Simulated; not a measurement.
# GeS3: one candidate structure, part 3 of 3

Where does GeS3 go from the start given, AlF3 type (R-3c, No. 167)?

DFT PBE, scalar-relativistic, plane waves, PAW.

## (5) Full relaxation

Contents of input.yaml:

```yaml
crystal:
  lattice:
    - [3.0541493618, 1.7633139562, 4.6258188131]
    - [-3.0541493618, 1.7633139562, 4.6258188131]
    - [0.0, -3.5266279124, 4.6258188131]
  atoms:
    - { symbol: Ge, position: [0.5, 0.5, 0.5] }
    - { symbol: Ge, position: [0.0, 0.0, 0.0] }
    - { symbol: S, position: [0.0499256124, 0.4500743876, 0.75] }
    - { symbol: S, position: [0.75, 0.0499256124, 0.4500743876] }
    - { symbol: S, position: [0.4500743876, 0.75, 0.0499256124] }
    - { symbol: S, position: [0.9500743876, 0.5499256124, 0.25] }
    - { symbol: S, position: [0.25, 0.9500743876, 0.5499256124] }
    - { symbol: S, position: [0.5499256124, 0.25, 0.9500743876] }
basis:
  ecutwfc: 420
kpoints:
  mp_grid: { grid: [12, 12, 12] }
hamiltonian:
  xc: pbe
scf:
  occupations: { method: gaussian, width: 0.1 }
output:
  forces: true
  stress: true
  eigenvalues: true
  write_density: true
  write_potential: true
  elf: true
  volumetric_format: npy
relax:
  adjacent_minimum: "off"
  f_tol: 0.01
  max_steps: 80
  cell: { stress_tol: 0.05 }
```

On the command line:

```
$ dft run input.yaml --threads 1 --pin off --max-ram 2560MiB --backend cpu --events-out ev --progress --plain --runs-dir out
```

What it wrote:

```text
Warning: RAYON_NUM_THREADS=1 ignored (pool sized by the plan → 1); use --threads N
Engine: dft, x86_64-unknown-linux-gnu
Pseudopotentials: kind: paw
Pseudopotential: Ge, paw, valence charge 14, recommended cutoff 420 eV (normal), Ge.paw
Pseudopotential: S, paw, valence charge 6, recommended cutoff 420 eV (normal), S.paw
Functional definition: PBE
  parameter kappa = 0.804
  parameter beta = 0.06672455060314922
  exchange = pbe_x(kappa = kappa, mu = beta*pi^2/3)
  correlation = pbe_c(beta = beta)
Crystal: 8 atoms, lattice volume = 149.472 Å³
Basis set: ecut = 420 eV, 2937 PW (Γ), exchange–correlation on 80×80×80 points (8 copies of the dense FFT grid, shifted against one another)
Bands: 40, of which v1, the nominal top of the filled ones, is band 32 counted from 1 (31 counted from 0)
Symmetry: 12 space group operations
Space group: R-3c (ITA 167), of the structure as read, at distance tolerance 5.3e-5 Å
k-points: 189 of 1728
Non-local potential: Ge, projectors of the file, l = 0: 2, l = 1: 2, l = 2: 3, l = 3: 1
Non-local potential: S, projectors of the file, l = 0: 2, l = 1: 2, l = 2: 2
PAW form: soft (Blöchl's): semilocal exchange-correlation on the pseudo side does not see the compensation charge
PAW one-centre angular grid: Ge, 590 points (default); XC on 64 Gauss nodes
PAW one-centre angular grid: S, 110 points (default); XC on 64 Gauss nodes
Initial density: superposition of atomic densities (neutral atoms: chi_scale 0, normalization atom), corrected by the library's trained network
Initial wavefunctions: pseudopotential atomic-orbital guess
Functional: x = pbe(κ = 0.804, μ = 0.2195149727645171), c = pbe(β = 0.06672455060314922)
SCF iter   1: F=—  HF=-13999.672410 eV  |F-HF|=—  |Δ(HF+E_count)|=         —  Δρ=1.90e-3  dr2=2.87e-3  ethr=1.77e-3  ⟨swp⟩=6.3  Hψ=31087  notcnv=0
preconditioner: auto → Kerker (q_TF=auto, 2.369 Å⁻¹)  [metal: Δε(μ)=0.007 eV  Ē_g=8.777 eV  σ=0.100 eV  W_gap=0.04  n_scr=26 (ndim 8)  ℏωp=20.1 eV  f_vac=0.000  D(μ)=3.36/eV (n_scr^D=14)]
SCF iter   2: F=—  HF=-13999.671181 eV  |F-HF|=—  |Δ(HF+E_count)|=   1.23e-3  Δρ=1.11e-3  dr2=1.11e-3  ethr=4.48e-6  ⟨swp⟩=2.2  Hψ=13685  notcnv=0  defer=1
SCF iter   3: F=—  HF=-13999.671924 eV  |F-HF|=—  |Δ(HF+E_count)|=   7.43e-4  Δρ=2.35e-4  dr2=6.71e-5  ethr=1.73e-6  ⟨swp⟩=2.0  Hψ=11391  notcnv=0  defer=1
SCF iter   4: F=—  HF=-13999.671772 eV  |F-HF|=—  |Δ(HF+E_count)|=   1.52e-4  Δρ=1.07e-4  dr2=1.64e-5  ethr=1.05e-7  ⟨swp⟩=2.0  Hψ=12965  notcnv=0  defer=1
SCF iter   5: F=—  HF=-13999.671780 eV  |F-HF|=—  |Δ(HF+E_count)|=   8.05e-6  Δρ=5.53e-5  dr2=4.97e-6  ethr=2.57e-8  ⟨swp⟩=2.3  Hψ=12859  notcnv=0  defer=1
SCF iter   6: F=—  HF=-13999.671784 eV  |F-HF|=—  |Δ(HF+E_count)|=   3.98e-6  Δρ=1.46e-5  dr2=5.12e-7  ethr=7.77e-9  ⟨swp⟩=2.6  Hψ=13385  notcnv=0  defer=1
SCF iter   7: F=-13999.671784 eV  HF=-13999.671784 eV  |F-HF|=7.14e-9  |Δ(HF+E_count)|=   4.71e-7  Δρ=2.96e-6  dr2=2.08e-8  ethr=1.56e-10  ⟨swp⟩=12.9  Hψ=53261  notcnv=0
SCF 1 converged in 7 iterations: F = -13999.671784 eV  dr2 = 2.08e-8
relax step   1: F+E_penalty+E_count = -13999.67178432 eV  Δ(F+E_penalty+E_count) = +0.000e0 eV  max|allowed force component| = 1.428e-2 eV/Å  Δτ_max = 0.0000 Å  P = -0.010 GPa  Ω = 149.472 Å³  (7 SCF iters, dr2 threshold 1.00e-7 eV, accepted)
Crystal: 8 atoms, lattice volume = 149.092 Å³
Initial density: handed on by an earlier stage of this run
Initial wavefunctions: those handed on with the density
iter 1 solved again at ethr=2.13e-7 eV; its pass at ethr=3.10e-3 eV (dr2=1.36e-4 eV) is discarded
SCF iter   1: F=—  HF=-13999.672120 eV  |F-HF|=—  |Δ(HF+E_count)|=         —  Δρ=3.50e-4  dr2=1.32e-4  ethr=2.13e-7  ⟨swp⟩=3.7  Hψ=37496  notcnv=0
preconditioner: auto → Kerker (q_TF=auto, 2.370 Å⁻¹)  [metal: Δε(μ)=0.002 eV  Ē_g=8.781 eV  σ=0.100 eV  W_gap=0.01  n_scr=26 (ndim 8)  ℏωp=20.2 eV  f_vac=0.000  D(μ)=3.36/eV (n_scr^D=14)]
SCF iter   2: F=—  HF=-13999.672100 eV  |F-HF|=—  |Δ(HF+E_count)|=   1.98e-5  Δρ=1.97e-4  dr2=4.29e-5  ethr=2.07e-7  ⟨swp⟩=1.0  Hψ=7560  notcnv=0
SCF iter   3: F=—  HF=-13999.671927 eV  |F-HF|=—  |Δ(HF+E_count)|=   1.74e-4  Δρ=2.66e-5  dr2=1.17e-6  ethr=6.70e-8  ⟨swp⟩=2.3  Hψ=11145  notcnv=0
SCF iter   4: F=—  HF=-13999.671921 eV  |F-HF|=—  |Δ(HF+E_count)|=   5.40e-6  Δρ=1.40e-5  dr2=3.08e-7  ethr=1.82e-9  ⟨swp⟩=2.0  Hψ=11237  notcnv=0
SCF iter   5: F=—  HF=-13999.671921 eV  |F-HF|=—  |Δ(HF+E_count)|=   6.39e-8  Δρ=3.70e-6  dr2=3.24e-8  ethr=4.82e-10  ⟨swp⟩=2.7  Hψ=12958  notcnv=0
SCF iter   6: F=-13999.671921 eV  HF=-13999.671921 eV  |F-HF|=1.00e-9  |Δ(HF+E_count)|=   1.57e-8  Δρ=7.72e-7  dr2=1.33e-9  ethr=1.99e-11  ⟨swp⟩=7.0  Hψ=39552  notcnv=0
SCF 2 converged in 6 iterations: F = -13999.671921 eV  dr2 = 1.33e-9
relax step   2: F+E_penalty+E_count = -13999.67192123 eV  Δ(F+E_penalty+E_count) = -1.369e-4 eV  max|allowed force component| = 3.405e-3 eV/Å  Δτ_max = 0.0054 Å  P = +0.069 GPa  Ω = 149.092 Å³  energy of the carried Pulay correction = +3.933e-5 eV  (6 SCF iters, dr2 threshold 1.27e-8 eV, accepted)
Crystal: 8 atoms, lattice volume = 149.308 Å³
iter 1 solved again at ethr=3.15e-8 eV; its pass at ethr=3.10e-3 eV (dr2=2.01e-5 eV) is discarded
SCF iter   1: F=—  HF=-13999.672139 eV  |F-HF|=—  |Δ(HF+E_count)|=         —  Δρ=1.20e-4  dr2=1.93e-5  ethr=3.15e-8  ⟨swp⟩=2.0  Hψ=34161  notcnv=0
preconditioner: auto → Kerker (q_TF=auto, 2.369 Å⁻¹)  [metal: Δε(μ)=0.003 eV  Ē_g=8.776 eV  σ=0.100 eV  W_gap=0.02  n_scr=26 (ndim 8)  ℏωp=20.2 eV  f_vac=0.000  D(μ)=3.36/eV (n_scr^D=14)]
SCF iter   2: F=—  HF=-13999.671971 eV  |F-HF|=—  |Δ(HF+E_count)|=   1.68e-4  Δρ=6.78e-5  dr2=6.54e-6  ethr=3.01e-8  ⟨swp⟩=1.0  Hψ=7560  notcnv=0
SCF iter   3: F=—  HF=-13999.671964 eV  |F-HF|=—  |Δ(HF+E_count)|=   6.40e-6  Δρ=1.44e-5  dr2=4.37e-7  ethr=1.02e-8  ⟨swp⟩=3.0  Hψ=14073  notcnv=0
SCF iter   4: F=—  HF=-13999.671964 eV  |F-HF|=—  |Δ(HF+E_count)|=   1.80e-7  Δρ=7.19e-6  dr2=9.82e-8  ethr=6.83e-10  ⟨swp⟩=2.1  Hψ=11667  notcnv=0
iter 5 did not close the SCF: its close was put off for the readings that it lacked (scf_convergence_deferred on its scf_iter line)
SCF iter   5: F=-13999.671964 eV  HF=-13999.671964 eV  |F-HF|=2.08e-9  |Δ(HF+E_count)|=   2.63e-8  Δρ=1.71e-6  dr2=3.55e-9  ethr=1.53e-10  ⟨swp⟩=2.0  Hψ=10900  notcnv=0
SCF iter   6: F=-13999.671964 eV  HF=-13999.671964 eV  |F-HF|=2.86e-10  |Δ(HF+E_count)|=   2.63e-9  Δρ=3.88e-7  dr2=2.90e-10  ethr=5.55e-12  ⟨swp⟩=4.2  Hψ=38770  notcnv=0
SCF 3 converged in 6 iterations: F = -13999.671964 eV  dr2 = 2.90e-10
relax step   3: F+E_penalty+E_count = -13999.67196423 eV  Δ(F+E_penalty+E_count) = -4.301e-5 eV  max|allowed force component| = 5.842e-4 eV/Å  Δτ_max = 0.0016 Å  P = -0.009 GPa  Ω = 149.308 Å³  energy of the carried Pulay correction = +1.699e-5 eV  (6 SCF iters, dr2 threshold 1.65e-8 eV, accepted)
Initial wavefunctions: pseudopotential atomic-orbital guess (no wavefunctions were taken with the density)
iter 1 solved again at ethr=1.67e-7 eV; its pass at ethr=3.10e-3 eV (dr2=1.07e-4 eV) is discarded
SCF iter   1: F=—  HF=-13999.672118 eV  |F-HF|=—  |Δ(HF+E_count)|=         —  Δρ=1.04e-6  dr2=8.97e-10  ethr=1.67e-7  ⟨swp⟩=3.1  Hψ=49742  notcnv=0
eigensolver tolerance schedule: the retry pair's looser diagonalisation over-reported the residual by 118944.81 of it (diagonalisation noise at an unbounded share of the residual, at the tolerance the schedule requests for it); recorded, not acted on — ethr = c·dr2/N_el stays at c = 1.0e-1
SCF iter   2: F=—  HF=-13999.671948 eV  |F-HF|=—  |Δ(HF+E_count)|=   1.70e-4  Δρ=6.17e-7  dr2=4.19e-10  ethr=1.40e-12  ⟨swp⟩=3.5  Hψ=19162  notcnv=0
SCF iter   3: F=—  HF=-13999.671948 eV  |F-HF|=—  |Δ(HF+E_count)|=  1.46e-10  Δρ=3.52e-7  dr2=1.65e-10  ethr=1.00e-12  ⟨swp⟩=1.0  Hψ=7560  notcnv=0
iter 4 did not close the SCF: its close was put off for the readings that it lacked (scf_convergence_deferred on its scf_iter line)
SCF iter   4: F=-13999.671948 eV  HF=-13999.671948 eV  |F-HF|=7.28e-12  |Δ(HF+E_count)|=  1.09e-10  Δρ=8.94e-8  dr2=1.30e-11  ethr=1.00e-12  ⟨swp⟩=1.1  Hψ=7579  notcnv=0
iter 5 did not close the SCF: its close was put off for the readings that it lacked (scf_convergence_deferred on its scf_iter line)
SCF iter   5: F=-13999.671948 eV  HF=-13999.671948 eV  |F-HF|=5.46e-12  |Δ(HF+E_count)|=  3.64e-12  Δρ=4.04e-8  dr2=2.77e-12  ethr=1.00e-12  ⟨swp⟩=1.0  Hψ=7560  notcnv=0
iter 6 did not close the SCF: its close was put off for the readings that it lacked (scf_convergence_deferred on its scf_iter line)
SCF iter   6: F=-13999.671948 eV  HF=-13999.671948 eV  |F-HF|=5.46e-12  |Δ(HF+E_count)|=  3.64e-12  Δρ=1.02e-8  dr2=2.07e-13  ethr=1.00e-12  ⟨swp⟩=1.0  Hψ=7560  notcnv=0
iter 7 did not close the SCF: its close was put off for the readings that it lacked (scf_convergence_deferred on its scf_iter line)
SCF iter   7: F=-13999.671948 eV  HF=-13999.671948 eV  |F-HF|=3.64e-12  |Δ(HF+E_count)|=  1.82e-12  Δρ=3.46e-9  dr2=1.32e-14  ethr=1.00e-12  ⟨swp⟩=1.0  Hψ=7560  notcnv=0
SCF iter   8: F=-13999.671948 eV  HF=-13999.671948 eV  |F-HF|=7.28e-12  |Δ(HF+E_count)|=  1.82e-12  Δρ=2.17e-9  dr2=3.76e-15  ethr=1.00e-12  ⟨swp⟩=2.2  Hψ=21977  notcnv=0
SCF 4 converged in 8 iterations: F = -13999.671948 eV  dr2 = 3.76e-15
relax step   4: F+E_penalty+E_count = -13999.67194752 eV  Δ(F+E_penalty+E_count) = +1.671e-5 eV  max|allowed force component| = 5.817e-4 eV/Å  Δτ_max = 0.0000 Å  P = -0.009 GPa  Ω = 149.308 Å³  stress off target by 1.21e-2 GPa  SCF on the basis re-selected at this cell (its energy is not comparable with the rows above)  (8 SCF iters)
basis re-selected at this cell: Δ(F+E_penalty+E_count) = +1.671e-5 eV, ΔP = -0.000 GPa vs the last step (what re-selecting the basis moved, of the pressure what is left beyond the Pulay correction that the steps carried, after the strain that the cell walked since its last selection, with what the two solves' SCF thresholds leave and, on support functions, any second-order correction that the steps lacked; it is no measure of the basis error at this ecutwfc). This SCF's stress stands 1.21e-2 GPa from its target on what of the cell is left free (relax.cell.stress_tol is 5.00e-2 GPa) and its largest allowed force component is 5.82e-4 eV/Å (relax.f_tol is 1.00e-2 eV/Å): within both
SCF converged after 8 iterations
Free energy (F): -13999.671948 eV
Harris-Foulkes:  -13999.671948 eV  (|F-HF|=7.28e-12)
Internal energy: -13999.655133 eV  (E = F + TS)
E sigma→0 (E₀):  -13999.663540 eV
Entropy (-TS):   -0.016814 eV (-2.102 meV/atom)
Fermi energy:    7.544190 eV
--- Per-component energies (eV) ---
  E_band       = -275.562405
  E_kinetic    = 850.733624
  E_local      = -5822.747511  (includes V_loc(G=0)·N_el)
  E_nonlocal   = 1013.813591
  E_hartree    = 2493.736313
  E_xc         = -726.871990
  E_vxc        = -645.105964  (∫ρ·V_xc dr)
  E_paw        = -7643.858807  (= ΣΔE_a)
  E_vpaw       = -659.729449  (= ΣTr[D̂ρ^β])
  E_aug_tail   = 0.000679  (compensation charges beyond the density's cutoff)
  E_ewald      = -4164.461033
  E_smearing   = -0.016814  (= −TS)
  E_closure    = -0.000000  (closes the sum)
  Σ components = -13999.671948   (vs F -13999.671948, Δ=0.00e0)
--- Forces (eV/Å), atoms counted from 1 ---
  atom   1  Ge    -0.00000000     0.00000000    -0.00000000
  atom   2  Ge     0.00000000     0.00000000    -0.00000000
  atom   3  S      0.00058174     0.00000000    -0.00000000
  atom   4  S     -0.00029087     0.00050380     0.00000000
  atom   5  S     -0.00029087    -0.00050380     0.00000000
  atom   6  S     -0.00058174    -0.00000000     0.00000000
  atom   7  S      0.00029087    -0.00050380    -0.00000000
  atom   8  S      0.00029087     0.00050380     0.00000000
  max |Σ_I F_I| component: 3.69e-17 eV/Å
--- Stress (GPa, compression-positive) ---
       -0.008170       0.000000       0.000000
        0.000000      -0.008170      -0.000000
        0.000000      -0.000000      -0.012098
  P = ⅓ Tr σ = -0.0095 GPa (-0.095 kbar)
--- Band table (eV; the first three rows and the last of 189) ---
  k-point 0: bands = ["-17.3548", "-17.3548", "-17.3436", "-17.3436", "-17.3246", "-17.3230", "-17.3145", "-17.3145", "-17.3105", "-17.3105", "-7.6673", "-4.6751", "-4.6751", "-4.5246", "-4.5246", "-4.0018", "-2.1069", "1.1418", "1.4640", "1.4640", "2.7160", "2.8688", "3.2014", "3.2014", "3.6033", "6.0157", "6.0157", "6.6245", "6.6245", "7.3799", "7.3799", "8.2075", "8.2075", "8.4326", "9.1011", "10.3789", "10.8482", "12.4745", "12.4745", "13.6916"]
  k-point 1: bands = ["-17.3546", "-17.3546", "-17.3438", "-17.3438", "-17.3246", "-17.3230", "-17.3144", "-17.3144", "-17.3106", "-17.3106", "-7.6352", "-4.8041", "-4.7178", "-4.5085", "-4.4747", "-4.0097", "-2.0333", "0.8583", "1.5112", "1.8005", "2.6949", "2.9352", "3.0152", "3.3680", "3.8666", "5.7425", "5.8088", "6.6315", "6.6984", "7.2462", "7.3504", "8.1876", "8.2009", "8.6610", "9.0509", "10.5020", "10.7163", "12.3907", "12.5206", "13.6099"]
  k-point 2: bands = ["-17.3540", "-17.3540", "-17.3443", "-17.3443", "-17.3245", "-17.3231", "-17.3142", "-17.3142", "-17.3108", "-17.3108", "-7.5397", "-5.0836", "-4.7825", "-4.5344", "-4.3890", "-4.0280", "-1.8367", "0.5111", "1.6149", "2.2609", "2.7705", "2.8457", "3.1275", "3.7416", "4.2976", "5.1609", "5.3912", "6.6198", "6.7637", "6.8740", "7.2670", "8.1744", "8.1831", "8.8929", "9.0433", "10.3312", "10.8823", "12.1917", "12.6288", "13.3905"]
  k-point 188: bands = ["-17.3489", "-17.3489", "-17.3489", "-17.3489", "-17.3238", "-17.3238", "-17.3126", "-17.3126", "-17.3126", "-17.3126", "-6.3880", "-6.3880", "-4.6800", "-4.6800", "-4.6800", "-4.6800", "-0.6561", "-0.6561", "2.9540", "2.9540", "2.9540", "2.9540", "4.4547", "4.4547", "5.7255", "5.7255", "6.0812", "6.0812", "6.0812", "6.0812", "7.0586", "7.0586", "7.0586", "7.0586", "8.5484", "8.5484", "12.3152", "12.3152", "12.6421", "12.6421"]
--- Relaxed structure (3 steps of the walk, 3 accepted, 1 SCFs on fresh bases) ---
  F+E_penalty+E_count = -13999.67194752 eV   max|allowed force component| = 5.817e-4 eV/Å   (the final SCF, on the basis selected at the relaxed cell)
  cell:  # Å, volume = 149.3076 Å³
    - [3.052903372074491, 1.7625945836771237, 4.624504382733095]
    - [-3.052903372074491, 1.7625945836771237, 4.624504382733095]
    - [-4.10438199299357e-19, -3.5251891673542475, 4.624504382733095]
  atoms:
    - { symbol: Ge, position: [0.5000000000000001, 0.5000000000000001, 0.5000000000000001] }
    - { symbol: Ge, position: [-1.189001674989896e-21, 1.656065697039702e-20, -1.537165529540717e-20] }
    - { symbol: S, position: [0.04931419963808037, 0.4506858003619197, 0.75] }
    - { symbol: S, position: [0.75, 0.049314199638080314, 0.4506858003619197] }
    - { symbol: S, position: [0.45068580036191974, 0.7500000000000002, 0.04931419963808048] }
    - { symbol: S, position: [0.9506858003619197, 0.5493141996380805, 0.25000000000000017] }
    - { symbol: S, position: [0.25000000000000006, 0.9506858003619199, 0.5493141996380806] }
    - { symbol: S, position: [0.5493141996380806, 0.25000000000000017, 0.9506858003619196] }
```

It took 2.6 min on 1 thread of Intel Xeon 6975P-C (Granite Rapids), shared host; peak memory 1 GiB.

Relaxation path:

```csv
step,E - E(step 1) (eV/cell),largest force component (eV/Å),pressure (GPa),volume (Å³)
1,0.0000,0.0143,-0.01,149.47
2,-0.0001,0.0034,0.07,149.09
3,-0.0002,0.0006,-0.01,149.31
4,-0.0002,0.0006,-0.01,149.31
```

Step 1 is the start. Step 4 repeats the geometry before it on a plane-wave basis chosen anew for that cell, so its energy need not be comparable with the rows above.

Lengths and angles in the start's conventional setting:

|  | before | after | change |
| --- | --- | --- | --- |
| a (Å) | 6.108 | 6.106 | 0.0 % |
| b (Å) | 6.108 | 6.106 | 0.0 % |
| c (Å) | 13.877 | 13.874 | 0.0 % |
| volume (Å³/atom) | 18.68 | 18.66 | -0.1 % |
| shortest distance (Å) | 2.437 | 2.438 | 0.0 % |
| space group (0.01 Å) | R-3c | R-3c | same |

The run keeps the 12 symmetry operations of the start, so it could not have lowered the symmetry.

The maps below are laid out on this run's own conventional cell (a, b, c = 6.106, 6.106, 13.874 Å).

Density in a lattice plane of the grid's cell (edges 6.11 and 13.87 Å, at 0.000 of the third edge), which holds Ge and S.

Ten even steps from '0' (0.03 e/Å³) to '9' (56.81 e/Å³):
```
0000000000
0000000000
0000000000
0000000000
0000000000
0000000000
0000000000
0000000000
0000000000
9000000000
0000000000
0000000000
0000000000
0000000000
0000000000
0000000000
0000000000
0000000000
0000000000
9000000000
```
Columns run along the first of these edges and rows up along the second, over one cell in 10 and 20 even steps from the bottom left corner. Atoms in the plane (fractional): Ge at (0.00, 0.50), Ge at (0.00, 0.00), S at (0.30, 0.75), S at (0.70, 0.25).

ELF in the same plane.

Ten even steps from ' ' (0.01) to '@' (0.87):
```
::--..  ..%%%%%%@@==
::..    ..%%++==@@--
    ::--..--%%%%==  
  ==@@@@%%::        
  ##@@  %%**        
  ==@@@@%%::        
    ::--..--%%%%==  
::..    ..%%++==@@--
::--..  ..%%%%%%@@==
--::==++**--**++==::
::==@@%%%%%%..  ..--
::--@@==++%%..    ..
    ==%%%%--..--::  
          ::%%@@@@==
          **%%  @@##
          ::%%@@@@==
    ==%%%%--..--::  
::--@@==++%%..    ..
::==@@%%%%%%..  ..--
--::==++**--**++==::
```
Columns run along the first of these edges and rows up along the second, over one cell in 10 and 20 even steps from the bottom left corner. Atoms in the plane (fractional): Ge at (0.00, 0.50), Ge at (0.00, 0.00), S at (0.30, 0.75), S at (0.70, 0.25).

Both are smooth fields of the valence electrons: close to the nuclei they are not physical.

Outside the cores ELF peaks at 0.92 in the shell around S, 0.8 Å from S; 0.88 on the S–Ge line, 0.8 Å from S.

## (6) Variant: basis.precision f64, xc pbesol, dr2_threshold 1.0e-05, eigensolver.kind davidson, ecutwfc left out

Contents of input.yaml:

```yaml
crystal:
  lattice:
    - [3.0529033721, 1.7625945837, 4.6245043827]
    - [-3.0529033721, 1.7625945837, 4.6245043827]
    - [0.0, -3.5251891674, 4.6245043827]
  atoms:
    - { symbol: Ge, position: [0.5, 0.5, 0.5] }
    - { symbol: Ge, position: [0.0, 0.0, 0.0] }
    - { symbol: S, position: [0.0493141996, 0.4506858004, 0.75] }
    - { symbol: S, position: [0.75, 0.0493141996, 0.4506858004] }
    - { symbol: S, position: [0.4506858004, 0.75, 0.0493141996] }
    - { symbol: S, position: [0.9506858004, 0.5493141996, 0.25] }
    - { symbol: S, position: [0.25, 0.9506858004, 0.5493141996] }
    - { symbol: S, position: [0.5493141996, 0.25, 0.9506858004] }
basis:
  precision: f64
kpoints:
  mp_grid: { grid: [12, 12, 12] }
hamiltonian:
  xc: pbesol
scf:
  occupations: { method: gaussian, width: 0.1 }
  convergence: { dr2_threshold: 1.0e-05 }
  eigensolver: { kind: davidson }
output:
  forces: true
  eigenvalues: true
  stress: true
```

On the command line:

```
$ dft run input.yaml --threads 1 --pin off --max-ram 2560MiB --backend cpu --events-out ev --progress --plain --runs-dir out
```

What it wrote, cut to the lines that bear on the results:

```text
Warning: scf.convergence.dr2_threshold = 1e-5 eV is looser than this run's default, which is 1e-7 eV or tighter. The error in the forces grows as the threshold's square root, so leave the key out unless less accurate forces are enough
Warning: output.stress: scf.convergence.dr2_threshold = 1e-5 eV is looser than the 8e-10 eV advised for a printed stress (1e-10 eV for each atom of the cell: 8). What an SCF threshold leaves in a stress goes as its square root, and in the free energy as the threshold itself, and one [...]
Warning: RAYON_NUM_THREADS=1 ignored (pool sized by the plan → 1); use --threads N
[...]
[... 1 set-up line as earlier in the session ...]
[...]
Fermi energy:    7.465250 eV
[...]
--- Forces (eV/Å), atoms counted from 1 ---
  atom   1  Ge     0.00000000     0.00000000    -0.00000000
  atom   2  Ge     0.00000000     0.00000000     0.00000000
  atom   3  S      0.01668125    -0.00000000    -0.00000000
  atom   4  S     -0.00834063     0.01444639    -0.00000000
  atom   5  S     -0.00834063    -0.01444639     0.00000000
  atom   6  S     -0.01668125     0.00000000    -0.00000000
  atom   7  S      0.00834063    -0.01444639     0.00000000
  atom   8  S      0.00834063     0.01444639    -0.00000000
[...]
--- Stress (GPa, compression-positive) ---
       -3.812643       0.000000       0.000000
        0.000000      -3.812643      -0.000000
        0.000000       0.000000      -3.906859
  P = ⅓ Tr σ = -3.8440 GPa (-38.440 kbar)
--- Band table (eV; the first three rows and the last of 189) ---
[...]
```

Wall time 71 s (1 thread of Intel Xeon 6975P-C (Granite Rapids), shared host); peak memory 0.83 GiB.

```csv
run,ending,energy change,pressure (GPa),gap (eV),force (eV/Å),cycles,time
step 5,converged,-,0.0,0.00,0.00,-,2.6 min
variant,converged,not comparable,-3.8,0.00,0.02,6,71 s
```

A change of functional puts the total energy on another scale; the pressure goes from 0.0 to -3.8 GPa. At this fixed cell a lower pressure means that this functional prefers a smaller volume than the reference.

## (7) Results

This closing draws on all 3 parts. Changes of volume or cell count from the first structure of part 1.

Formation energies count from the elements, computed with the same settings in runs not shown here.

| quantity | value |
| --- | --- |
| cell (conventional) | a = 6.106 Å, b = 6.106 Å, c = 13.874 Å, α = 90.00°, β = 90.00°, γ = 120.00° |
| space group | R-3c (No. 167) |
| volume | 18.66 Å³/atom |
| gap on the mesh | none (metal) |
| formation energy from the elements | +0.332 eV/atom |

In words: The space group stayed R-3c, and from the first guess the volume went from 22.10 to 18.66 Å³/atom. The formation energy of +0.33 eV/atom is positive, so the elements lie lower than this structure; another structure of the compound can lie lower.
